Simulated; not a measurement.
# Zn2CdTe3: properties of a relaxed candidate, part 2 of 3

This session takes a relaxed cell of Zn2CdTe3 and sets out to get the carriers' masses and repeat the electronic structure at other levels of theory.

DFT PBE, scalar-relativistic, plane waves, PAW.

**4. The same geometry with PBEsol**

Contents of input.yaml:

```yaml
crystal:
  lattice:
    - [4.4572321909, 0.0, 0.0]
    - [-2.2286160954, 3.8600763079, 0.0]
    - [0.0, 0.0, 22.1114411]
  atoms:
    - { symbol: Zn, position: [0.3333333333, 0.6666666667, 0.003139] }
    - { symbol: Zn, position: [0.3333333333, 0.6666666667, 0.663275] }
    - { symbol: Zn, position: [0.6666666667, 0.3333333333, 0.163275] }
    - { symbol: Zn, position: [0.6666666667, 0.3333333333, 0.503139] }
    - { symbol: Cd, position: [0.3333333333, 0.6666666667, 0.3354] }
    - { symbol: Cd, position: [0.6666666667, 0.3333333333, 0.8354] }
    - { symbol: Te, position: [0.3333333333, 0.6666666667, 0.124606] }
    - { symbol: Te, position: [0.3333333333, 0.6666666667, 0.464273] }
    - { symbol: Te, position: [0.3333333333, 0.6666666667, 0.784307] }
    - { symbol: Te, position: [0.6666666667, 0.3333333333, 0.284307] }
    - { symbol: Te, position: [0.6666666667, 0.3333333333, 0.624606] }
    - { symbol: Te, position: [0.6666666667, 0.3333333333, 0.964273] }
basis:
  ecutwfc: 420
kpoints:
  mp_grid: { grid: [6, 6, 2] }
  band_path:
    path:
      - [[0.0, 0.0, 0.0], [0.5, 0.0, 0.0], [0.33333333, 0.33333333, 0.0], [0.0, 0.0, 0.0], [0.0, 0.0, 0.5], [0.5, 0.0, 0.5], [0.33333333, 0.33333333, 0.5], [0.0, 0.0, 0.5]]
      - [[0.5, 0.0, 0.5], [0.5, 0.0, 0.0]]
      - [[0.33333333, 0.33333333, 0.5], [0.33333333, 0.33333333, 0.0]]
    npoints: 10
hamiltonian:
  xc: pbesol
scf:
  occupations: { method: gaussian, width: 0.02 }
  n_extra_bands: 30
output:
  forces: true
  stress: true
  eigenvalues: true
  populations: true
  dos: { projected: true, de: 0.02, nscf_kmesh: { grid: [9, 9, 3] } }
  bader: false
  write_density: true
  write_potential: true
  elf: true
  volumetric_format: npy
```

Started as:

```bash
> dft run input.yaml --threads 4 --pin off --max-ram 8192MiB --backend cpu --events-out ev --progress --plain --runs-dir out
```

Log:

```text
Warning: RAYON_NUM_THREADS=4 ignored (pool sized by the plan → 4); use --threads N
scf.n_extra_bands = 30 over 92 filled bands (N_el = 184.0): the run solves 122 bands
Engine: dft, x86_64-unknown-linux-gnu
Pseudopotentials: kind: paw
Pseudopotential: Zn, paw, valence charge 12, recommended cutoff 420 eV (normal), Zn.paw
Pseudopotential: Cd, paw, valence charge 20, recommended cutoff 420 eV (normal), Cd.paw
Pseudopotential: Te, paw, valence charge 16, recommended cutoff 420 eV (normal), Te.paw
Functional definition: PBEsol
  exchange = pbesol_x
  correlation = pbesol_c
Crystal: 12 atoms, lattice volume = 380.433 Å³
Basis set: ecut = 420 eV, 7495 PW (Γ), exchange–correlation on 60×60×300 points (8 copies of the dense FFT grid, shifted against one another)
Bands: 122, of which v1, the nominal top of the filled ones, is band 92 counted from 1 (91 counted from 0)
Symmetry: 12 space group operations
Space group: P63mc (ITA 186), of the structure as read, at distance tolerance 7.2e-5 Å
k-points: 14 of 72
Non-local potential: Zn, projectors of the file, l = 0: 2, l = 1: 2, l = 2: 3, l = 3: 1
Non-local potential: Cd, projectors of the file, l = 0: 3, l = 1: 2, l = 2: 2, l = 3: 1
Non-local potential: Te, projectors of the file, l = 0: 2, l = 1: 2, l = 2: 2, l = 3: 2
PAW form: soft (Blöchl's): semilocal exchange-correlation on the pseudo side does not see the compensation charge
PAW frozen core: Zn, regenerated for the run's functional, and the local potential with it (the file was generated under x = pbe(κ = 0.804, μ = 0.2195149727645171), c = pbe(β = 0.06672455060314922))
PAW frozen core: Cd, regenerated for the run's functional, and the local potential with it (the file was generated under x = pbe(κ = 0.804, μ = 0.2195149727645171), c = pbe(β = 0.06672455060314922))
PAW frozen core: Te, regenerated for the run's functional, and the local potential with it (the file was generated under x = pbe(κ = 0.804, μ = 0.2195149727645171), c = pbe(β = 0.06672455060314922))
PAW one-centre angular grid: Zn, 590 points (default); XC on 64 Gauss nodes
PAW one-centre angular grid: Cd, 590 points (default); XC on 64 Gauss nodes
PAW one-centre angular grid: Te, 590 points (default); XC on 64 Gauss nodes
Initial density: superposition of atomic densities (neutral atoms: chi_scale 0, normalization atom), corrected by the library's trained network
Initial wavefunctions: pseudopotential atomic-orbital guess
Functional: x = pbesol(κ = 0.804, μ = 0.12345679012345678), c = pbesol(β = 0.046)
SCF iter   1: F=—  HF=-70905.154739 eV  |F-HF|=—  |Δ(HF+E_count)|=         —  Δρ=3.28e-3  dr2=5.30e-2  ethr=1.77e-3  ⟨swp⟩=6.9  Hψ=7202  notcnv=0  defer=137
preconditioner: auto → Resta (q_TF=auto, 2.417 Å⁻¹)  ε∞=4.0  [insulator: Δε(μ)=0.624 eV  Ē_g=11.491 eV  σ=0.020 eV  W_gap=1.00  n_scr=94 (ndim 8)  ℏωp=19.8 eV  f_vac=0.146  D(μ)=0.00/eV (n_scr^D=0)  ε∞_Penn≈4.0]
SCF iter   2: F=—  HF=-70905.140343 eV  |F-HF|=—  |Δ(HF+E_count)|=   1.44e-2  Δρ=1.28e-3  dr2=1.17e-2  ethr=2.88e-5  ⟨swp⟩=2.1  Hψ=2829  notcnv=0  defer=330
SCF iter   3: F=—  HF=-70905.139495 eV  |F-HF|=—  |Δ(HF+E_count)|=   8.48e-4  Δρ=9.15e-4  dr2=2.81e-3  ethr=6.35e-6  ⟨swp⟩=2.0  Hψ=2223  notcnv=0  defer=330
SCF iter   4: F=—  HF=-70905.138881 eV  |F-HF|=—  |Δ(HF+E_count)|=   6.14e-4  Δρ=2.79e-4  dr2=4.56e-4  ethr=1.53e-6  ⟨swp⟩=2.0  Hψ=1896  notcnv=0  defer=330
SCF iter   5: F=—  HF=-70905.139132 eV  |F-HF|=—  |Δ(HF+E_count)|=   2.51e-4  Δρ=1.00e-4  dr2=6.93e-5  ethr=2.48e-7  ⟨swp⟩=2.3  Hψ=2551  notcnv=0  defer=330
SCF iter   6: F=—  HF=-70905.139349 eV  |F-HF|=—  |Δ(HF+E_count)|=   2.18e-4  Δρ=4.63e-5  dr2=1.05e-5  ethr=3.77e-8  ⟨swp⟩=2.0  Hψ=2134  notcnv=0  defer=330
SCF iter   7: F=—  HF=-70905.139367 eV  |F-HF|=—  |Δ(HF+E_count)|=   1.75e-5  Δρ=1.47e-5  dr2=1.10e-6  ethr=5.73e-9  ⟨swp⟩=2.0  Hψ=2130  notcnv=0  defer=330
SCF iter   8: F=—  HF=-70905.139369 eV  |F-HF|=—  |Δ(HF+E_count)|=   1.69e-6  Δρ=5.73e-6  dr2=1.77e-7  ethr=6.00e-10  ⟨swp⟩=2.1  Hψ=2560  notcnv=0  defer=330
SCF iter   9: F=-70905.139369 eV  HF=-70905.139369 eV  |F-HF|=6.59e-9  |Δ(HF+E_count)|=   2.59e-7  Δρ=2.10e-6  dr2=2.56e-8  ethr=5.43e-11  ⟨swp⟩=18.0  Hψ=14299  notcnv=0
SCF 1 converged in 9 iterations: F = -70905.139369 eV  dr2 = 2.56e-8
NSCF: frozen V_eff on 93 k-points
NSCF: frozen V_eff on 24 k-points
SCF converged after 9 iterations
Free energy (F): -70905.139369 eV
Harris-Foulkes:  -70905.139369 eV  (|F-HF|=6.59e-9)
Internal energy: -70905.139369 eV  (E = F + TS)
E sigma→0 (E₀):  -70905.139369 eV
Fermi energy:    6.852659 eV
--- Per-component energies (eV) ---
  E_band       = -2774.791837
  E_kinetic    = 2614.012369
  E_local      = -24871.045870  (includes V_loc(G=0)·N_el)
  E_nonlocal   = 688.859560
  E_hartree    = 12508.464663
  E_xc         = -1628.364668
  E_vxc        = -1270.041257  (∫ρ·V_xc dr)
  E_paw        = -42704.080204  (= ΣΔE_a)
  E_vpaw       = -4953.512690  (= ΣTr[D̂ρ^β])
  E_aug_tail   = -0.002544  (compensation charges beyond the density's cutoff)
  E_ewald      = -17519.104905
  E_core_change = 6.122230  (= ΣΔE_core)
  E_smearing   = -0.000000  (= −TS)
  E_closure    = 0.000000  (closes the sum)
  Σ components = -70905.139369   (vs F -70905.139369, Δ=0.00e0)
--- Forces (eV/Å), atoms counted from 1 ---
  atom   1  Zn    -0.00000000    -0.00000000     0.00892992
  atom   2  Zn     0.00000000    -0.00000000     0.00825242
  atom   3  Zn    -0.00000000     0.00000000     0.00825242
  atom   4  Zn     0.00000000     0.00000000     0.00892992
  atom   5  Cd     0.00000000    -0.00000000    -0.04438323
  atom   6  Cd    -0.00000000     0.00000000    -0.04438323
  atom   7  Te     0.00000000    -0.00000000    -0.00799001
  atom   8  Te     0.00000000    -0.00000000    -0.00617196
  atom   9  Te     0.00000000    -0.00000000     0.04137339
  atom  10  Te    -0.00000000     0.00000000     0.04137339
  atom  11  Te    -0.00000000     0.00000000    -0.00799001
  atom  12  Te    -0.00000000     0.00000000    -0.00617196
  max |Σ_I F_I| component: 2.10e-5 eV/Å
--- Stress (GPa, compression-positive) ---
       -2.307124      -0.000000       0.000000
        0.000000      -2.307124      -0.000000
        0.000000       0.000000      -2.396393
  P = ⅓ Tr σ = -2.3369 GPa (-23.369 kbar)
--- Band table (eV; the first three rows and the last of 14) ---
  k-point 0: bands = ["-95.4681", "-95.4681", "-56.5610", "-56.5610", "-56.5610", "-56.5610", "-56.5599", "-56.5599", "-29.6708", "-29.6708", "-29.6682", "-29.6682", "-29.6682", "-29.6682", "-29.6621", "-29.6621", "-29.6621", "-29.6621", "-29.6580", "-29.6580", "-29.6580", "-29.6580", "-29.6563", "-29.6563", "-29.6500", "-29.6500", "-29.6500", "-29.6500", "-29.4397", "-29.4397", "-29.4290", "-29.4290", "-29.4290", "-29.4290", "-29.4070", "-29.4070", "-29.4070", "-29.4070", "-4.9374", "-4.8709", "-4.6670", "-4.5007", "-4.3425", "-4.2419", "-1.6749", "-1.6749", "-1.6749", "-1.6749", "-1.5498", "-1.5384", "-1.4671", "-1.4671", "-1.4671", "-1.4671", "-0.2980", "-0.2980", "-0.2980", "-0.2980", "-0.2906", "-0.2805", "-0.2805", "-0.2804", "-0.2804", "-0.2636", "-0.1620", "-0.1295", "-0.1295", "-0.1294", "-0.1294", "-0.1177", "-0.1177", "-0.1177", "-0.1177", "-0.0729", "1.7156", "2.5278", "2.6698", "4.4155", "4.5516", "5.5644", "5.5644", "5.6435", "5.6435", "5.9130", "5.9130", "6.0950", "6.0950", "6.3011", "6.4234", "6.4234", "6.5335", "6.5335", "7.1714", "7.7918", "7.8594", "8.2391", "8.5932", "8.7986", "10.6834", "10.7686", "10.7686", "10.8732", "10.8732", "11.0178", "11.2145", "11.2145", "11.3802", "11.5318", "11.5318", "11.9309", "11.9309", "12.2144", "12.2144", "12.5834", "13.1365", "13.6348", "13.8389", "14.1488", "14.2646", "14.2646", "14.4780", "14.8111"]
  k-point 1: bands = ["-95.4681", "-95.4681", "-56.5610", "-56.5610", "-56.5610", "-56.5610", "-56.5599", "-56.5599", "-29.6708", "-29.6708", "-29.6682", "-29.6682", "-29.6682", "-29.6682", "-29.6621", "-29.6621", "-29.6621", "-29.6621", "-29.6580", "-29.6580", "-29.6580", "-29.6580", "-29.6563", "-29.6563", "-29.6500", "-29.6500", "-29.6500", "-29.6500", "-29.4397", "-29.4397", "-29.4290", "-29.4290", "-29.4290", "-29.4290", "-29.4070", "-29.4070", "-29.4070", "-29.4070", "-4.9100", "-4.9100", "-4.5893", "-4.5893", "-4.2809", "-4.2809", "-1.6749", "-1.6749", "-1.6749", "-1.6749", "-1.5441", "-1.5441", "-1.4671", "-1.4671", "-1.4671", "-1.4671", "-0.2980", "-0.2980", "-0.2980", "-0.2980", "-0.2805", "-0.2805", "-0.2805", "-0.2805", "-0.2802", "-0.2802", "-0.1295", "-0.1295", "-0.1295", "-0.1295", "-0.1177", "-0.1177", "-0.1177", "-0.1177", "-0.1160", "-0.1160", "1.9609", "1.9609", "3.4732", "3.4732", "5.5452", "5.5452", "5.5974", "5.5974", "5.5974", "5.5974", "6.0026", "6.0026", "6.0026", "6.0026", "6.4864", "6.4864", "6.4864", "6.4864", "7.7487", "7.7487", "7.8843", "7.8843", "8.6860", "8.6860", "10.8112", "10.8112", "10.8112", "10.8112", "10.8368", "10.8368", "11.3589", "11.3589", "11.3589", "11.3589", "11.8750", "11.8750", "12.0958", "12.0958", "12.0958", "12.0958", "13.5727", "13.5727", "14.0379", "14.0379", "14.4587", "14.4587", "14.4587", "14.4587"]
  k-point 2: bands = ["-95.4681", "-95.4681", "-56.5610", "-56.5610", "-56.5610", "-56.5610", "-56.5599", "-56.5599", "-29.6706", "-29.6706", "-29.6682", "-29.6682", "-29.6681", "-29.6681", "-29.6622", "-29.6622", "-29.6620", "-29.6620", "-29.6580", "-29.6580", "-29.6578", "-29.6578", "-29.6562", "-29.6562", "-29.6500", "-29.6500", "-29.6499", "-29.6499", "-29.4396", "-29.4396", "-29.4291", "-29.4291", "-29.4290", "-29.4290", "-29.4070", "-29.4070", "-29.4068", "-29.4068", "-4.8046", "-4.7422", "-4.5594", "-4.4080", "-4.2698", "-4.1811", "-1.6549", "-1.6549", "-1.6283", "-1.6276", "-1.5260", "-1.5190", "-1.4641", "-1.4641", "-1.4598", "-1.4578", "-0.2898", "-0.2873", "-0.2830", "-0.2827", "-0.2724", "-0.2687", "-0.2627", "-0.2627", "-0.2623", "-0.2426", "-0.1660", "-0.1398", "-0.1298", "-0.1296", "-0.1291", "-0.1272", "-0.1167", "-0.1165", "-0.0984", "-0.0443", "1.8514", "2.5138", "2.6838", "3.8952", "4.0384", "4.5052", "4.6155", "4.7448", "5.1224", "5.2272", "5.3210", "5.4898", "5.6075", "5.7444", "5.8358", "6.1116", "6.1677", "6.3163", "8.3653", "8.6887", "8.7714", "8.9862", "9.2589", "9.3651", "10.4723", "10.5555", "10.5699", "11.0741", "11.1017", "11.1704", "11.3047", "11.4094", "11.5909", "11.7109", "11.7453", "12.2014", "12.2306", "12.5251", "12.5768", "12.9045", "12.9112", "13.1891", "13.7485", "13.9873", "14.0628", "14.2473", "14.5832", "14.8465"]
  k-point 13: bands = ["-95.4681", "-95.4681", "-56.5611", "-56.5611", "-56.5611", "-56.5611", "-56.5599", "-56.5599", "-29.6702", "-29.6702", "-29.6681", "-29.6681", "-29.6680", "-29.6680", "-29.6619", "-29.6619", "-29.6619", "-29.6619", "-29.6577", "-29.6577", "-29.6575", "-29.6575", "-29.6557", "-29.6557", "-29.6500", "-29.6500", "-29.6500", "-29.6500", "-29.4392", "-29.4392", "-29.4292", "-29.4292", "-29.4291", "-29.4291", "-29.4066", "-29.4066", "-29.4065", "-29.4065", "-4.1333", "-4.1333", "-4.1068", "-4.1068", "-4.0931", "-4.0931", "-1.6259", "-1.6259", "-1.4892", "-1.4892", "-1.4793", "-1.4793", "-1.4721", "-1.4721", "-1.1206", "-1.1206", "-0.2541", "-0.2541", "-0.2357", "-0.2357", "-0.2045", "-0.2045", "-0.1601", "-0.1601", "-0.1435", "-0.1435", "-0.1372", "-0.1372", "-0.1360", "-0.1360", "-0.1281", "-0.1281", "0.0303", "0.0303", "0.0638", "0.0638", "1.8204", "1.8204", "1.9589", "1.9589", "2.4461", "2.4461", "3.2727", "3.2727", "3.8315", "3.8315", "4.5020", "4.5020", "4.5143", "4.5143", "4.6111", "4.6111", "5.2283", "5.2283", "9.1295", "9.1295", "9.7798", "9.7798", "10.2023", "10.2023", "10.2918", "10.2918", "11.3802", "11.3802", "11.9846", "11.9846", "12.2470", "12.2470", "12.7083", "12.7083", "12.9363", "12.9363", "13.5119", "13.5119", "13.5807", "13.5807", "14.0153", "14.0153", "14.1093", "14.1093", "14.6213", "14.6213", "14.8444", "14.8444"]
--- Löwdin populations: 12 sites ---
  site symbol       q [e]
     0     Zn     10.8868
     1     Zn     10.8827
     2     Zn     10.8827
     3     Zn     10.8868
     4     Cd     18.8699
     5     Cd     18.8699
     6     Te     16.8781
     7     Te     16.8870
     8     Te     16.9217
     9     Te     16.9217
    10     Te     16.8781
    11     Te     16.8870
  spilling = 0.007324 (of n_electrons = 184.000000)
```

Run time: 83 s. Hardware: 4 threads of Intel Xeon Platinum 8375C at 2.90GHz (Ice Lake), shared host; peak memory 2.9 GiB.

Per atom:

| atom | Löwdin electrons |
| --- | --- |
| Zn1 | 10.89 |
| Zn2 | 10.88 |
| Zn3 | 10.88 |
| Zn4 | 10.89 |
| Cd5 | 18.87 |
| Cd6 | 18.87 |
| Te7 | 16.88 |
| Te8 | 16.89 |
| Te9 | 16.92 |
| Te10 | 16.92 |
| Te11 | 16.88 |
| Te12 | 16.89 |

The Löwdin counts miss 1.35 of the 184 electrons, which the atomic orbitals do not span, so they are no charges.

bands.tsv at the labelled points (eV, zero at the valence-band top; the bands nearest the gap):

| point | band 89 | band 90 | band 91 | band 92 | band 93 | band 94 | band 95 | band 96 |
| --- | --- | --- | --- | --- | --- | --- | --- | --- |
| Γ | -0.11 | -0.11 | 0.00 | 0.00 | 0.64 | 1.26 | 1.33 | 1.70 |
| M | -1.34 | -1.31 | -1.01 | -0.81 | 1.73 | 1.80 | 2.00 | 2.16 |
| K | -1.58 | -1.58 | -1.49 | -1.49 | 2.90 | 2.90 | 3.00 | 3.03 |
| Γ | -0.11 | -0.11 | 0.00 | 0.00 | 0.64 | 1.26 | 1.33 | 1.70 |
| A | -0.05 | -0.05 | -0.05 | -0.05 | 1.22 | 1.22 | 1.35 | 1.35 |
| L | -1.50 | -1.50 | -0.89 | -0.89 | 1.88 | 1.88 | 2.07 | 2.07 |
| H | -1.92 | -1.92 | -1.31 | -1.31 | 2.60 | 2.60 | 3.25 | 3.25 |
| A | -0.05 | -0.05 | -0.05 | -0.05 | 1.22 | 1.22 | 1.35 | 1.35 |
| L | -1.50 | -1.50 | -0.89 | -0.89 | 1.88 | 1.88 | 2.07 | 2.07 |
| M | -1.34 | -1.31 | -1.01 | -0.81 | 1.73 | 1.80 | 2.00 | 2.16 |
| H | -1.92 | -1.92 | -1.31 | -1.31 | 2.60 | 2.60 | 3.25 | 3.25 |
| K | -1.58 | -1.58 | -1.49 | -1.49 | 2.90 | 2.90 | 3.00 | 3.03 |

Highest filled and lowest empty level along the path:

```
distance (1/Å)  highest filled (eV)  lowest empty (eV)
          0.00                 0.00               0.64
          0.33                -0.30               1.99
          0.65                -0.74               1.74
          0.91                -0.95               1.87
          1.10                -1.30               2.46
          1.28                -1.49               2.90
          1.66                -1.03               2.35
          2.04                -0.13               1.49
          2.25                 0.00               0.69
          2.31                -0.02               0.95
          2.37                -0.05               1.22
          2.69                -0.37               2.04
          3.02                -0.82               1.92
          3.27                -1.03               2.02
          3.46                -1.35               2.49
          3.65                -1.31               2.60
          4.03                -1.02               2.62
          4.40                -0.18               1.79
          4.60                -0.88               1.86
          4.66                -0.83               1.77
          4.72                -0.81               1.73
          4.76                -1.32               2.61
          4.82                -1.39               2.73
          4.87                -1.49               2.90
```

Counts of states by energy window (eV from the valence-band top), total and by projection:

| from | to | total | Zn 4s | Zn 3d | Cd 4d | Te 5p |
| --- | --- | --- | --- | --- | --- | --- |
| -8 | -7 | 8.07 | 0.03 | 0.10 | 7.53 | 0.11 |
| -7 | -6 | 40.00 | 0.11 | 38.79 | 0.10 | 0.70 |
| -6 | -5 | 0.00 | 0.00 | 0.00 | 0.00 | 0.00 |
| -5 | -4 | 7.20 | 1.99 | 0.16 | 0.04 | 4.11 |
| -4 | -3 | 3.87 | 0.40 | 0.11 | 0.04 | 2.39 |
| -3 | -2 | 7.64 | 0.22 | 0.14 | 0.06 | 6.63 |
| -2 | -1 | 12.73 | 0.11 | 0.24 | 0.12 | 11.48 |
| -1 | 0 | 4.55 | 0.01 | 0.08 | 0.07 | 4.17 |
| 0 | 1 | 0.01 | 0.00 | 0.00 | 0.00 | 0.00 |
| 1 | 2 | 0.96 | 0.34 | 0.00 | 0.00 | 0.27 |
| 2 | 3 | 8.89 | 2.28 | 0.02 | 0.01 | 2.63 |
| 3 | 4 | 5.12 | 0.63 | 0.01 | 0.00 | 0.96 |
| 4 | 5 | 9.76 | 0.36 | 0.01 | 0.01 | 0.67 |
| 5 | 6 | 9.08 | 0.18 | 0.01 | 0.00 | 0.44 |

Below -8 eV lie 100 or so more states.

Density in a lattice plane of the grid's cell (edges 4.46 and 22.11 Å, at 0.333 of the third edge), which holds Zn and Cd and Te.

Ten even steps from ' ' (0.01 e/Å³) to '@' (33.15 e/Å³):
```
        --  
            
        ==  
            
            
            
        ..  
        ..  
            
        @@  
            
            
            
        --  
            
            
        ++  
            
            
            
```
Columns run along the first of these edges and rows up along the second, over one cell in 6 and 20 even steps from the bottom left corner. Atoms in the plane (fractional): Zn at (0.67, 0.16), Zn at (0.67, 0.50), Cd at (0.67, 0.84), Te at (0.67, 0.28), Te at (0.67, 0.62), Te at (0.67, 0.96).

ELF in the same plane.

Ten even steps from '0' (0.00) to '9' (0.73):
```
717506
202666
232595
787252
575101
121343
727727
616626
101333
575102
787323
232000
222676
727606
505757
111222
787202
686222
121111
525867
```
Columns run along the first of these edges and rows up along the second, over one cell in 6 and 20 even steps from the bottom left corner. Atoms in the plane (fractional): Zn at (0.67, 0.16), Zn at (0.67, 0.50), Cd at (0.67, 0.84), Te at (0.67, 0.28), Te at (0.67, 0.62), Te at (0.67, 0.96).

Both are smooth fields of the valence electrons: close to the nuclei they are not physical.

Outside the cores ELF peaks at 0.71 on the Te–Zn line, 1.3 Å from Te; 0.68 on the Te–Cd line, 1.3 Å from Te; 0.68 beside Te, off the lines to its neighbours, 1.3 Å from Te.

(Part 2 of 3 ends here.)
